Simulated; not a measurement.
# SnSe: elastic constants

The task, for SnSe: find the equilibrium cell, tighten the relaxation for response calculations and compute the elastic constants.

Program: an electronic-structure code. Level of theory: DFT r2SCAN, scalar-relativistic, plane waves, PAW. These are calculated values, not measurements.

### 1 The structure to begin with

It takes space group Pm-3m (No. 221, cubic). Conventional cell: a = 3.182 Å, b = 3.182 Å, c = 3.182 Å, α = 90.00°, β = 90.00°, γ = 90.00°. Sn (site symmetry m-3m) has 8 Se at 2.76 Å as nearest neighbours. Se (site symmetry m-3m) has 8 Sn at 2.76 Å as nearest neighbours.

Structure file:

```
CELL_PARAMETERS angstrom
3.18210 0.00000 0.00000
0.00000 3.18210 0.00000
0.00000 0.00000 3.18210
ATOMIC_POSITIONS crystal
Sn 0.50000 0.50000 0.50000
Se 0.00000 0.00000 0.00000
```

### 2 A first look at the start

The input, input.yaml:

```yaml
crystal:
  lattice:
    - [3.1821, 0.0, 0.0]
    - [0.0, 3.1821, 0.0]
    - [0.0, 0.0, 3.1821]
  atoms:
    - { symbol: Sn, position: [0.5, 0.5, 0.5] }
    - { symbol: Se, position: [0.0, 0.0, 0.0] }
basis:
  ecutwfc: 500
kpoints:
  mp_grid: { grid: [6, 6, 6] }
hamiltonian:
  xc: r2scan
scf:
  occupations: { method: gaussian, width: 0.1 }
output:
  forces: true
  stress: true
  eigenvalues: true
```

Run with:

```sh
> dft run input.yaml --threads 1 --pin off --max-ram 2560MiB --backend cpu --events-out ev --progress --plain --runs-dir out
```

The program printed, shortened:

```text
Warning: RAYON_NUM_THREADS=1 ignored (pool sized by the plan → 1); use --threads N
[...]
Pseudopotentials: kind: paw
Pseudopotential: Sn, paw, valence charge 14, recommended cutoff 500 eV (meta_gga), Sn.paw
Pseudopotential: Se, paw, valence charge 16, recommended cutoff 500 eV (meta_gga), Se.paw
Functional definition: r2SCAN
[...]
Crystal: 2 atoms, lattice volume = 32.221 Å³
Basis set: ecut = 500 eV, 799 PW (Γ), exchange–correlation on 96×96×96 points (64 copies of the dense FFT grid, shifted against one another)
Bands: 19, of which v1, the nominal top of the filled ones, is band 15 counted from 1 (14 counted from 0)
Symmetry: 48 space group operations
[...]
SCF converged after 6 iterations
Free energy (F): -11514.894098 eV
[...]
E sigma→0 (E₀):  -11514.891029 eV
Entropy (-TS):   -0.006138 eV (-3.069 meV/atom)
Fermi energy:    18.724623 eV
[...]
--- Forces (eV/Å), atoms counted from 1 ---
  atom   1  Sn     0.00000000     0.00000000     0.00000000
  atom   2  Se    -0.00000000     0.00000000    -0.00000000
[...]
--- Stress (GPa, compression-positive) ---
       57.907261      -0.000000       0.000000
        0.000000      57.907261       0.000000
       -0.000000       0.000000      57.907261
  P = ⅓ Tr σ = 57.9073 GPa (579.073 kbar)
--- Band table (eV; the first three rows and the last of 20) ---
  k-point 0: bands = ["-30.9567", "-30.9567", "-30.9541", "-30.9541", "-30.9541", "-4.6341", "-4.6341", "-4.3350", "-4.3350", "-4.3350", "-0.2320", "14.3000", "14.6507", "14.6507", "14.6507", "21.9123", "21.9123", "28.7146", "28.7146"]
[...]
```

Run time: 3.5 s. Hardware: 1 thread of Intel Xeon at 2.50GHz (Skylake/Cascade Lake), shared host; peak memory 0.38 GiB.

From the probe: pressure 57.9 GPa, largest force 0.00 eV/Å, gap on this mesh none (metal). Stress or forces are large, so a loose relaxation on a coarse mesh comes first.

(Continued in part 2 of 3.)
